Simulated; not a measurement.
# GaNi3: the cost of one run

Computed with an electronic-structure code (DFT PBE, scalar-relativistic, plane waves, PAW, unless a step's input says otherwise).

## Step 1: Starting point

It takes space group P6_3/mmc (No. 194, hexagonal). Conventional cell: a = 5.023 Å, b = 5.023 Å, c = 4.062 Å, α = 90.00°, β = 90.00°, γ = 120.00°. Ga (site symmetry -6m2) has 12 Ni at 2.51 Å in its first shell of neighbours. Ni (site symmetry mm2) has 8 Ni at 2.47 to 2.55 Å and 4 Ga at 2.51 Å in its first shell of neighbours.

Coordinates:

```cif
data_structure
_symmetry_space_group_name_H-M 'P6_3/mmc'
_symmetry_Int_Tables_number 194
_cell_length_a 5.0226
_cell_length_b 5.0226
_cell_length_c 4.0619
_cell_angle_alpha 90.000
_cell_angle_beta 90.000
_cell_angle_gamma 120.000
_cell_volume 88.74
loop_
_atom_site_label
_atom_site_type_symbol
_atom_site_symmetry_multiplicity
_atom_site_Wyckoff_symbol
_atom_site_fract_x
_atom_site_fract_y
_atom_site_fract_z
_atom_site_occupancy
Ga1 Ga 2 d 0.66667 0.33333 0.25000 1
Ni1 Ni 6 h 0.32832 0.16416 0.75000 1
```

The start is a polymorph listed in a database, not an invented cell.

## Step 2: A first look at the guess

Input file input.yaml:

```yaml
crystal:
  lattice:
    - [5.02261989, 0.0, 0.0]
    - [-2.51130995, 4.34971642, 0.0]
    - [0.0, 0.0, 4.06191254]
  atoms:
    - { symbol: Ga, position: [0.66666667, 0.33333333, 0.25] }
    - { symbol: Ga, position: [0.33333333, 0.66666667, 0.75] }
    - { symbol: Ni, position: [0.32832259, 0.16416129, 0.75], spin: 2.0 }
    - { symbol: Ni, position: [0.83583871, 0.16416129, 0.75], spin: 2.0 }
    - { symbol: Ni, position: [0.83583871, 0.67167741, 0.75], spin: 2.0 }
    - { symbol: Ni, position: [0.67167741, 0.83583871, 0.25], spin: 2.0 }
    - { symbol: Ni, position: [0.16416129, 0.83583871, 0.25], spin: 2.0 }
    - { symbol: Ni, position: [0.16416129, 0.32832259, 0.25], spin: 2.0 }
basis:
  ecutwfc: 420
kpoints:
  mp_grid: { grid: [6, 6, 4] }
hamiltonian:
  xc: pbe
scf:
  occupations: { method: gaussian, width: 0.1 }
  lower_state_search: "off"
output:
  forces: true
  stress: true
  eigenvalues: true
  populations: true
magnetization:
  spin_polarized: true
```

Started as:

```sh
dft run input.yaml --threads 1 --pin off --max-ram 2560MiB --backend cpu --events-out ev --progress --plain --runs-dir out
```

**Question.** How long does this run take on 1 thread of Intel Xeon Platinum 8259CL at 2.50GHz (Skylake/Cascade Lake), shared host, and how much memory does it need?

About 50 s, with a peak of 0.61 GiB.
